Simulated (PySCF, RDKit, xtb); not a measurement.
# InSiNH4: a search for the lowest isomer, part 2 of 3

Given the formula InSiNH4 and nothing else, which arrangement of the atoms is the most stable in the gas at 298.15 K, and what are its properties?

xtb, the unnamed code and PySCF; isolated molecules.

### 6 Relaxing the best candidates

3 candidates are relaxed at B3LYP-D3(BJ)/def2-SVP (chosen among the lowest in one piece). The first, c068a:

File start.xyz:

```xyz
7

In    -2.795111     2.029799    -0.844489
N     -0.706390     1.800262    -0.441576
Si     0.058346     0.427961     0.234588
H     -1.043088    -0.537238     0.480864
H      0.742651     0.714141     1.510758
H      1.051174    -0.190797    -0.665124
H     -0.037845     2.535844    -0.641335
```

File calc.py:

```python
from pyscf import gto, dft
from pyscf.geomopt.geometric_solver import kernel as optimise

mol = gto.Mole()
mol.atom = 'start.xyz'
mol.ecp = {'In': 'def2-svp'}
mol.basis = 'def2-svp'
mol.verbose = 3
mol.spin = 0
mol.max_memory = 3720
mol.build()

mf = dft.RKS(mol, xc='b3lyp')
mf = mf.density_fit(auxbasis='def2-universal-jkfit')
mf.disp = 'd3bj'
mf.conv_tol = 1e-09
mf.grids.level = 3
mf.max_cycle = 100
converged, mol_eq = optimise(mf, maxsteps=120, convergence_set='GAU')
print('converged:', converged)
print(mol_eq.tostring())

mf.reset(mol_eq)
mol = mol_eq
mf.kernel()
if not mf.converged:
    mf = mf.newton().run(mf.mo_coeff, mf.mo_occ)
energy = mf.e_tot
print('E(%s) = %.9f' % ('B3LYP', energy))
```

Started as:

```console
$ OMP_NUM_THREADS=2 python calc.py
```

What it wrote:

```text
#|     Arguments passed to driver run_optimizer():      |#
convergence_set           GAU
maxiter                   120
----------------------------------------------------------
Custom engine selected.
Bonds will be generated from interatomic distances less than 1.20 times sum of covalent radii
21 internal coordinates being used (instead of 21 Cartesians)
Internal coordinate system (atoms numbered from 1):
Distance 1-2
Distance 2-3
Distance 2-7
Distance 3-4
Distance 3-5
Distance 3-6
Angle 1-2-7
Angle 3-2-7
Angle 2-3-4
Angle 2-3-5
Angle 2-3-6
Angle 4-3-5
Angle 4-3-6
Angle 5-3-6
Out-of-Plane 2-1-3-7
Dihedral 1-2-3-4
Dihedral 1-2-3-5
Dihedral 1-2-3-6
Dihedral 7-2-3-4
Dihedral 7-2-3-5
Dihedral 7-2-3-6
Translation-X 1-7
Translation-Y 1-7
Translation-Z 1-7
Rotation-A 1-7
Rotation-B 1-7
Rotation-C 1-7
> ===== Optimization Info: ====
> Job type: Energy minimization
> Maximum number of optimization cycles: 120
> Initial / maximum trust radius (Angstrom): 0.100 / 0.300
> Convergence Criteria:
> Will converge when all 5 criteria are reached:
>  |Delta-E| < 1.00e-06
>  RMS-Grad  < 3.00e-04
>  Max-Grad  < 4.50e-04
>  RMS-Disp  < 1.20e-03
>  Max-Disp  < 1.80e-03
> === End Optimization Info ===

Geometry optimization cycle 1
Cartesian coordinates (Angstrom)
 Atom        New coordinates             dX        dY        dZ
  In  -2.795111   2.029799  -0.844489    0.000000  0.000000  0.000000
   N  -0.706390   1.800262  -0.441576    0.000000  0.000000  0.000000
  Si   0.058346   0.427961   0.234588    0.000000  0.000000  0.000000
   H  -1.043088  -0.537238   0.480864    0.000000  0.000000  0.000000
   H   0.742651   0.714141   1.510758    0.000000  0.000000  0.000000
   H   1.051174  -0.190797  -0.665124    0.000000  0.000000  0.000000
   H  -0.037845   2.535844  -0.641335    0.000000  0.000000  0.000000

WARN: Mole.unit (angstrom) is changed to Bohr

converged SCF energy = -536.786391297873
--------------- DFRKS_Scanner gradients ---------------
         x                y                z
0 In    -0.0009537896    -0.0002828921    -0.0000390774
1 N     0.0056405435    -0.0049545424     0.0029088454
2 Si     0.0051521876     0.0016657812    -0.0002095047
3 H     0.0018646868     0.0061133019    -0.0021566776
4 H    -0.0045203775     0.0007346588    -0.0078858165
5 H    -0.0061737262     0.0056072204     0.0038497267
6 H    -0.0010347694    -0.0088740725     0.0035437684
----------------------------------------------
cycle 1: E = -536.786391298  dE = -536.786  norm(grad) = 0.0200149
Step    0 : Gradient = 7.565e-03/9.611e-03 (rms/max) Energy = -536.7863912979
Hessian Eigenvalues: 2.30000e-02 2.62387e-02 5.00000e-02 ... 1.79715e-01 3.46752e-01 4.53302e-01

Geometry optimization cycle 2
Cartesian coordinates (Angstrom)
 Atom        New coordinates             dX        dY        dZ
  In  -2.791669   2.011282  -0.836116    0.003442 -0.018517  0.008373
   N  -0.697729   1.838387  -0.456104    0.008661  0.038125 -0.014528
  Si   0.049966   0.433246   0.231803   -0.008380  0.005285 -0.002785
   H  -1.047084  -0.560428   0.488772   -0.003996 -0.023190  0.007908
   H   0.750008   0.683269   1.536860    0.007357 -0.030872  0.026102
   H   1.060980  -0.228955  -0.659806    0.009806 -0.038158  0.005318
   H  -0.052864   2.602469  -0.672556   -0.015019  0.066625 -0.031221
converged SCF energy = -536.787813440338
--------------- DFRKS_Scanner gradients ---------------
         x                y                z
0 In     0.0009825149    -0.0007061372     0.0004213036
1 N    -0.0026486936     0.0021440939    -0.0013124166
2 Si    -0.0009974242    -0.0015559453     0.0004287199
3 H    -0.0002209149    -0.0007390942     0.0003202798
4 H     0.0004680018     0.0005314577     0.0002068144
5 H     0.0005360195     0.0002763192    -0.0003789874
6 H     0.0018441513     0.0000538977     0.0003126316
----------------------------------------------
cycle 2: E = -536.78781344  dE = -0.00142214  norm(grad) = 0.00488129
Step    1 : Displace = 4.105e-02/7.523e-02 (rms/max) Trust = 1.000e-01 (=) Grad = 1.845e-03/3.652e-03 (rms/max) E (change) = -536.7878134403 (-1.422e-03) Quality = 0.941
Hessian Eigenvalues: 2.29974e-02 2.62382e-02 4.99990e-02 ... 1.91797e-01 3.58992e-01 4.59865e-01

Geometry optimization cycle 3
Cartesian coordinates (Angstrom)
 Atom        New coordinates             dX        dY        dZ
  In  -2.796394   2.021058  -0.840245   -0.004725  0.009776 -0.004129
   N  -0.699594   1.833885  -0.454513   -0.001864 -0.004502  0.001591
  Si   0.057090   0.434608   0.232469    0.007124  0.001362  0.000666
   H  -1.042065  -0.555211   0.486702    0.005019  0.005216 -0.002069
   H   0.753189   0.677236   1.540411    0.003182 -0.006034  0.003551
   H   1.064588  -0.234746  -0.656987    0.003608 -0.005790  0.002819
   H  -0.062562   2.602092  -0.674895   -0.009698 -0.000377 -0.002339
converged SCF energy = -536.787880565293
--------------- DFRKS_Scanner gradients ---------------
         x                y                z
0 In    -0.0002122274    -0.0002989657     0.0000787423
1 N    -0.0016753696     0.0016071213    -0.0009440659
2 Si     0.0003415014    -0.0006495998     0.0003132689
3 H    -0.0000179141    -0.0000417429     0.0000338118
4 H     0.0001922071     0.0000695352     0.0002395397
5 H     0.0002271574    -0.0001142565    -0.0001677712
6 H     0.0011104811    -0.0005666219     0.0004485318
----------------------------------------------
cycle 3: E = -536.787880565  dE = -6.7125e-05  norm(grad) = 0.00300148
Step    2 : Displace = 8.308e-03/1.172e-02 (rms/max) Trust = 1.414e-01 (+) Grad = 1.134e-03/2.506e-03 (rms/max) E (change) = -536.7878805653 (-6.712e-05) Quality = 1.292
Hessian Eigenvalues: 2.29044e-02 2.62264e-02 4.98841e-02 ... 2.16569e-01 3.42307e-01 4.60816e-01

Geometry optimization cycle 4
Cartesian coordinates (Angstrom)
 Atom        New coordinates             dX        dY        dZ
  In  -2.793344   2.024932  -0.840420    0.003050  0.003874 -0.000175
   N  -0.697044   1.830868  -0.453036    0.002549 -0.003018  0.001477
  Si   0.060680   0.434679   0.232998    0.003590  0.000071  0.000529
   H  -1.040227  -0.553093   0.485172    0.001838  0.002119 -0.001530
   H   0.753764   0.673031   1.542068    0.000575 -0.004205  0.001657
   H   1.065973  -0.237994  -0.654669    0.001385 -0.003249  0.002318
   H  -0.071100   2.605806  -0.679370   -0.008538  0.003714 -0.004476
converged SCF energy = -536.787909964295
--------------- DFRKS_Scanner gradients ---------------
         x                y                z
0 In    -0.0001500114    -0.0001114415     0.0000124484
1 N    -0.0006755386     0.0005170153    -0.0003351360
2 Si     0.0005147151     0.0000909022     0.0000687159
3 H     0.0000863359     0.0001482394    -0.0000499887
4 H    -0.0000678429    -0.0001285168    -0.0000169901
5 H    -0.0001020299    -0.0001130759     0.0000710749
6 H     0.0003609344    -0.0003963561     0.0002527993
----------------------------------------------
cycle 4: E = -536.787909964  dE = -2.9399e-05  norm(grad) = 0.00125771
Step    3 : Displace = 5.444e-03/1.114e-02 (rms/max) Trust = 2.000e-01 (+) Grad = 4.754e-04/9.143e-04 (rms/max) E (change) = -536.7879099643 (-2.940e-05) Quality = 1.284
Hessian Eigenvalues: 2.25918e-02 2.62074e-02 4.85238e-02 ... 2.14215e-01 3.41881e-01 4.63330e-01

Geometry optimization cycle 5
Cartesian coordinates (Angstrom)
 Atom        New coordinates             dX        dY        dZ
  In  -2.790856   2.028675  -0.840741    0.002488  0.003742 -0.000321
   N  -0.695110   1.828971  -0.452247    0.001935 -0.001896  0.000789
  Si   0.061561   0.433352   0.233520    0.000882 -0.001327  0.000522
   H  -1.039438  -0.554981   0.485370    0.000789 -0.001889  0.000198
   H   0.754295   0.672290   1.542707    0.000532 -0.000741  0.000639
   H   1.067543  -0.238276  -0.654183    0.001570 -0.000281  0.000485
   H  -0.074745   2.607338  -0.681993   -0.003645  0.001533 -0.002623
converged SCF energy = -536.787916292085
--------------- DFRKS_Scanner gradients ---------------
         x                y                z
0 In    -0.0001064150    -0.0000275685    -0.0000139410
1 N     0.0000240951    -0.0000002810    -0.0000044630
2 Si     0.0002084195     0.0002248875    -0.0000416920
3 H    -0.0000080965     0.0000219733    -0.0000126260
4 H    -0.0000650488    -0.0000626176    -0.0000327346
5 H    -0.0000919947    -0.0000513877     0.0000425488
6 H     0.0000058167    -0.0000964506     0.0000659210
----------------------------------------------
cycle 5: E = -536.787916292  dE = -6.32779e-06  norm(grad) = 0.000380996
Step    4 : Displace = 2.884e-03/5.539e-03 (rms/max) Trust = 2.828e-01 (+) Grad = 1.440e-04/3.094e-04 (rms/max) E (change) = -536.7879162921 (-6.328e-06) Quality = 1.148
Hessian Eigenvalues: 2.19725e-02 2.62072e-02 4.65104e-02 ... 2.07640e-01 3.46839e-01 4.61014e-01

Geometry optimization cycle 6
Cartesian coordinates (Angstrom)
 Atom        New coordinates             dX        dY        dZ
  In  -2.789846   2.031225  -0.841185    0.001010  0.002551 -0.000443
   N  -0.694910   1.828068  -0.452132    0.000200 -0.000904  0.000115
  Si   0.061601   0.432399   0.233747    0.000040 -0.000953  0.000227
   H  -1.038628  -0.556714   0.485819    0.000810 -0.001733  0.000449
   H   0.754742   0.672599   1.542691    0.000446  0.000309 -0.000017
   H   1.068631  -0.237684  -0.654193    0.001088  0.000592 -0.000010
   H  -0.074978   2.606645  -0.682598   -0.000233 -0.000694 -0.000605
converged SCF energy = -536.787917020897
--------------- DFRKS_Scanner gradients ---------------
         x                y                z
0 In    -0.0000229420    -0.0000160959    -0.0000050906
1 N     0.0000713030    -0.0000376726     0.0000240142
2 Si     0.0000264370     0.0001112707    -0.0000351200
3 H    -0.0000217845    -0.0000114327     0.0000033059
4 H    -0.0000176254    -0.0000090464    -0.0000061288
5 H    -0.0000313279    -0.0000197753     0.0000039937
6 H    -0.0000369469    -0.0000076566     0.0000181963
----------------------------------------------
cycle 6: E = -536.787917021  dE = -7.28812e-07  norm(grad) = 0.000162463
Step    5 : Displace = 1.420e-03/2.437e-03 (rms/max) Trust = 3.000e-01 (+) Grad = 6.141e-05/1.196e-04 (rms/max) E (change) = -536.7879170209 (-7.288e-07) Quality = 1.317
Hessian Eigenvalues: 1.93433e-02 2.62186e-02 4.17986e-02 ... 2.28263e-01 3.38406e-01 4.59237e-01

Geometry optimization cycle 7
Cartesian coordinates (Angstrom)
 Atom        New coordinates             dX        dY        dZ
  In  -2.789197   2.033438  -0.841577    0.000649  0.002213 -0.000393
   N  -0.694791   1.827340  -0.452188    0.000119 -0.000728 -0.000056
  Si   0.061877   0.431672   0.233883    0.000276 -0.000727  0.000136
   H  -1.037662  -0.558033   0.486068    0.000967 -0.001319  0.000249
   H   0.755189   0.672696   1.542668    0.000447  0.000097 -0.000022
   H   1.069695  -0.237287  -0.654107    0.001065  0.000396  0.000087
   H  -0.074443   2.605560  -0.682982    0.000535 -0.001084 -0.000383
converged SCF energy = -536.787917235324
--------------- DFRKS_Scanner gradients ---------------
         x                y                z
0 In     0.0000018292    -0.0000066900    -0.0000038033
1 N     0.0000337278    -0.0000164909     0.0000128434
2 Si    -0.0000334846     0.0000107481    -0.0000091130
3 H    -0.0000138233    -0.0000099506     0.0000062875
4 H     0.0000066540     0.0000127940     0.0000008385
5 H    -0.0000009298    -0.0000002924    -0.0000077234
6 H    -0.0000264220     0.0000202623     0.0000040567
----------------------------------------------
cycle 7: E = -536.787917235  dE = -2.14426e-07  norm(grad) = 6.84168e-05
Step    6 : Displace = 1.163e-03/2.048e-03 (rms/max) Trust = 3.000e-01 (=) Grad = 2.586e-05/3.968e-05 (rms/max) E (change) = -536.7879172353 (-2.144e-07) Quality = 1.372
Hessian Eigenvalues: 1.37500e-02 2.62085e-02 3.69711e-02 ... 2.23707e-01 3.36578e-01 4.61619e-01

Geometry optimization cycle 8
Cartesian coordinates (Angstrom)
 Atom        New coordinates             dX        dY        dZ
  In  -2.788509   2.034812  -0.841669    0.000688  0.001374 -0.000092
   N  -0.694345   1.826850  -0.452350    0.000446 -0.000490 -0.000162
  Si   0.062381   0.431199   0.233919    0.000504 -0.000473  0.000036
   H  -1.036854  -0.558754   0.485998    0.000808 -0.000721 -0.000069
   H   0.755535   0.672469   1.542754    0.000346 -0.000227  0.000085
   H   1.070628  -0.237282  -0.653946    0.000932  0.000005  0.000160
   H  -0.073543   2.604665  -0.683410    0.000899 -0.000896 -0.000429
converged SCF energy = -536.787917304241
--------------- DFRKS_Scanner gradients ---------------
         x                y                z
0 In     0.0000064083    -0.0000005623    -0.0000040274
1 N    -0.0000061916     0.0000001109     0.0000015572
2 Si    -0.0000335334    -0.0000300492     0.0000064816
3 H    -0.0000027135    -0.0000000053     0.0000040093
4 H     0.0000108280     0.0000145247    -0.0000001483
5 H     0.0000055880     0.0000062555    -0.0000065967
6 H    -0.0000125115     0.0000206147     0.0000022197
----------------------------------------------
cycle 8: E = -536.787917304  dE = -6.8917e-08  norm(grad) = 5.67433e-05
Step    7 : Displace = 6.935e-04/1.199e-03 (rms/max) Trust = 3.000e-01 (=) Grad = 2.145e-05/4.549e-05 (rms/max) E (change) = -536.7879173042 (-6.892e-08) Quality = 1.225
Hessian Eigenvalues: 1.37500e-02 2.62085e-02 3.69711e-02 ... 2.23707e-01 3.36578e-01 4.61619e-01
Converged! =D

converged: True
In         -2.78850888        2.03481195       -0.84166919
N          -0.69434476        1.82684963       -0.45235048
Si          0.06238070        0.43119852        0.23391897
H          -1.03685419       -0.55875432        0.48599827
H           0.75553517        0.67246870        1.54275378
H           1.07062798       -0.23728248       -0.65394645
H          -0.07354315        2.60466452       -0.68341034
converged SCF energy = -536.787917304228
E(B3LYP) = -536.787917304
```

It took 45 s on 2 threads of Arm Neoverse V2, shared host; peak memory 0.8 GiB.

Energy change by step (eV): 0.0000, -0.0387, -0.0405, -0.0413, -0.0415, -0.0415, -0.0415, -0.0415.

After the run. Bond lengths: In1–N2 2.140 Å, N2–Si3 1.730 Å, Si3–H4 1.501 Å, Si3–H5 1.501 Å, Si3–H6 1.501 Å, N2–H7 1.022 Å. Angles: In1–N2–Si3 125.4°, In1–N2–H7 118.7°, Si3–N2–H7 116.0°, N2–Si3–H4 106.2°, N2–Si3–H5 114.7°, N2–Si3–H6 114.8°, H4–Si3–H5 107.3°, H4–Si3–H6 107.3°, H5–Si3–H6 106.1°.

### 7 After refinement

```csv
label,spin,r2SCAN-D4/def2-SVP (kcal/mol),"B3LYP-D3(BJ)/def2-SVP, relaxed (kcal/mol)",time,note
c602,singlet,2.0,0.0,74 s,same minimum as c068a
c068a,singlet,0.0,0.0,45 s,
c662a,singlet,14.5,13.8,73 s,rearranged to N[SiH2][In]
```

c602: Bond lengths: In1–N2 2.140 Å, N2–Si3 1.730 Å, Si3–H4 1.501 Å, Si3–H5 1.501 Å, N2–H6 1.022 Å, Si3–H7 1.501 Å. Angles: In1–N2–Si3 125.4°, In1–N2–H6 118.7°, Si3–N2–H6 116.0°, N2–Si3–H4 106.2°, N2–Si3–H5 114.7°, N2–Si3–H7 114.7°, H4–Si3–H5 107.3°, H4–Si3–H7 107.3°, H5–Si3–H7 106.1°.

c068a: Bond lengths: In1–N2 2.140 Å, N2–Si3 1.730 Å, Si3–H4 1.501 Å, Si3–H5 1.501 Å, Si3–H6 1.501 Å, N2–H7 1.022 Å. Angles: In1–N2–Si3 125.4°, In1–N2–H7 118.7°, Si3–N2–H7 116.0°, N2–Si3–H4 106.2°, N2–Si3–H5 114.7°, N2–Si3–H6 114.8°, H4–Si3–H5 107.3°, H4–Si3–H6 107.3°, H5–Si3–H6 106.1°.

c662a: Bond lengths: In1–Si3 2.757 Å, N2–Si3 1.847 Å, N2–H4 1.020 Å, N2–H5 1.021 Å, Si3–H6 1.509 Å, Si3–H7 1.507 Å. Angles: In1–Si3–N2 67.1°, In1–Si3–H6 139.6°, In1–Si3–H7 116.1°, N2–Si3–H6 107.4°, N2–Si3–H7 101.3°, Si3–N2–H4 118.9°, Si3–N2–H5 115.8°, H6–Si3–H7 104.3°, H4–N2–H5 107.5°.

### 8 Vibrations and thermal terms

The lowest few go on as finalists. In this search the thermal terms come from GFN2-xTB at its own nearest minimum. The first, c068a:

File start.xyz:

```xyz
7
c068a
In    -2.788509     2.034812    -0.841669
N     -0.694345     1.826850    -0.452350
Si     0.062381     0.431199     0.233919
H     -1.036854    -0.558754     0.485998
H      0.755535     0.672469     1.542754
H      1.070628    -0.237282    -0.653946
H     -0.073543     2.604665    -0.683410
```

Started as:

```console
$ xtb start.xyz --gfn 2 --ohess tight
```

What it wrote (excerpt; [...] marks lines left out):

```text
[...]
         ::                     SUMMARY                     ::
         :::::::::::::::::::::::::::::::::::::::::::::::::::::
         :: total energy              -7.956518122012 Eh    ::
         :: gradient norm              0.000075356758 Eh/a0 ::
         :: HOMO-LUMO gap              3.972237022194 eV    ::
         ::.................................................::
         :: SCC energy                -8.018452989705 Eh    ::
         :: -> isotropic ES            0.040434178800 Eh    ::
         :: -> anisotropic ES          0.009008924234 Eh    ::
         :: -> anisotropic XC          0.003254188258 Eh    ::
         :: -> dispersion             -0.004951101917 Eh    ::
         :: repulsion energy           0.061934867693 Eh    ::
         :: add. restraining           0.000000000000 Eh    ::
         :: total charge               0.000000000000 e     ::
         :::::::::::::::::::::::::::::::::::::::::::::::::::::
[...]
          | TOTAL ENERGY               -7.956518122012 Eh   |
          | TOTAL ENTHALPY             -7.913298950977 Eh   |
          | TOTAL FREE ENERGY          -7.950559190902 Eh   |
          | GRADIENT NORM               0.000075356397 Eh/α |
[...]
```

### 9 Thermal terms of the finalists

As xtb prints them, at 298.15 K, with its own treatment of low modes:

```csv
label,SMILES,spin,lowest mode (cm⁻¹),zero-point (kcal/mol),G − E (kcal/mol)
c068a,[SiH3][NH][In],singlet,73,23.0,3.7
c662a,N[SiH2][In],singlet,84,24.9,5.8
```

### 10 The final energy

Each finalist gets a single point at CCSD(T)/def2-SVP + MP2/def2-TZVPP - MP2/def2-SVP.

c068a, CCSD(T)/def2-SVP:

File calc.py:

```python
# [SiH3][NH][In]
from pyscf import gto, cc

molecule = gto.M(
    atom='''
In  -2.788509   2.034812  -0.841669
N   -0.694345   1.826850  -0.452350
Si   0.062381   0.431199   0.233919
H   -1.036854  -0.558754   0.485998
H    0.755535   0.672469   1.542754
H    1.070628  -0.237282  -0.653946
H   -0.073543   2.604665  -0.683410
''',
    verbose=3,
    basis='def2-svp',
    max_memory=3720,
    charge=0,
    spin=0,
    ecp={'In': 'def2-svp'},
)

calc0 = molecule.RHF()
calc0.conv_tol = 1e-09
calc0.max_cycle = 100
calc0.kernel()
if not calc0.converged:
    calc0 = calc0.newton().run(calc0.mo_coeff, calc0.mo_occ)

mycc = cc.CCSD(calc0, frozen=10)
mycc.kernel()
e_t = mycc.ccsd_t()
e_final = mycc.e_tot + e_t
print('Final energy', e_final)
```

Started as:

```console
$ OMP_NUM_THREADS=2 python calc.py
```

What it wrote:

```text
converged SCF energy = -534.824550093517
E(CCSD) = -535.2063589237661  E_corr = -0.3818088302490762
CCSD(T) correction = -0.0120030074086469
Final energy -535.2183619311747
```

Run time: 11 s. Hardware: 2 threads of Arm Neoverse V2, shared host; peak memory 0.32 GiB.

### 11 c068a at MP2/def2-TZVPP

File run.py:

```python
# [SiH3][NH][In]
from pyscf import gto, scf, mp

mol = gto.M(
    atom=[
    ('In', (-2.788509, 2.034812, -0.841669)),
    ('N', (-0.694345, 1.826850, -0.452350)),
    ('Si', (0.062381, 0.431199, 0.233919)),
    ('H', (-1.036854, -0.558754, 0.485998)),
    ('H', (0.755535, 0.672469, 1.542754)),
    ('H', (1.070628, -0.237282, -0.653946)),
    ('H', (-0.073543, 2.604665, -0.683410)),
],
    max_memory=3720,
    basis='def2-tzvpp',
    verbose=3,
    ecp={'In': 'def2-svp'},
)

mf = scf.RHF(mol)
mf.max_cycle = 100
mf.conv_tol = 1e-09
mf.kernel()
if not mf.converged:
    mf = mf.newton().run(mf.mo_coeff, mf.mo_occ)

pt = mp.MP2(mf, frozen=10).run()
energy = pt.e_tot
print('E = %.10f Eh' % energy)
```

Started as:

```console
$ OMP_NUM_THREADS=2 python run.py
```

What it wrote:

```text
converged SCF energy = -535.003486178121
E(RMP2) = -535.618818687311  E_corr = -0.615332509190159
E(SCS-RMP2) = -535.59839455149  E_corr = -0.594908373369037
E = -535.6188186873 Eh
```

Wall time 8.7 s (2 threads of Arm Neoverse V2, shared host); peak memory 1.4 GiB.

### 12 c662a at CCSD(T)/def2-SVP

File start.xyz:

```xyz
7

In     0.078768     1.231107    -2.526258
N     -1.166957     0.611166    -0.263395
Si     0.476827     1.314806     0.200999
H     -2.007468     1.002953     0.160459
H     -1.243855    -0.405574    -0.215925
H      1.038385     0.455188     1.306957
H      0.068468     2.591148     0.891456
```

File job.py:

```python
from pyscf import gto, cc

mol = gto.Mole()
mol.atom = 'start.xyz'
mol.spin = 0
mol.charge = 0
mol.max_memory = 3720
mol.ecp = {'In': 'def2-svp'}
mol.basis = 'def2-svp'
mol.verbose = 3
mol.build()

myscf = mol.RHF()
myscf.max_cycle = 100
myscf.conv_tol = 1e-09
myscf.kernel()
if not myscf.converged:
    myscf = myscf.newton().run(myscf.mo_coeff, myscf.mo_occ)

mycc = cc.CCSD(myscf, frozen=10)
mycc.kernel()
e_t = mycc.ccsd_t()
etot = mycc.e_tot + e_t
print('E(%s) = %.9f' % ('CCSD(T)', etot))
```

Started as:

```console
$ OMP_NUM_THREADS=2 python job.py
```

What it wrote:

```text
converged SCF energy = -534.793836938999
E(CCSD) = -535.1804085209086  E_corr = -0.3865715819100478
CCSD(T) correction = -0.0123211115284972
E(CCSD(T)) = -535.192729632
```

Wall time 12 s (2 threads of Arm Neoverse V2, shared host); peak memory 0.32 GiB.

[end of part 2 of 3]
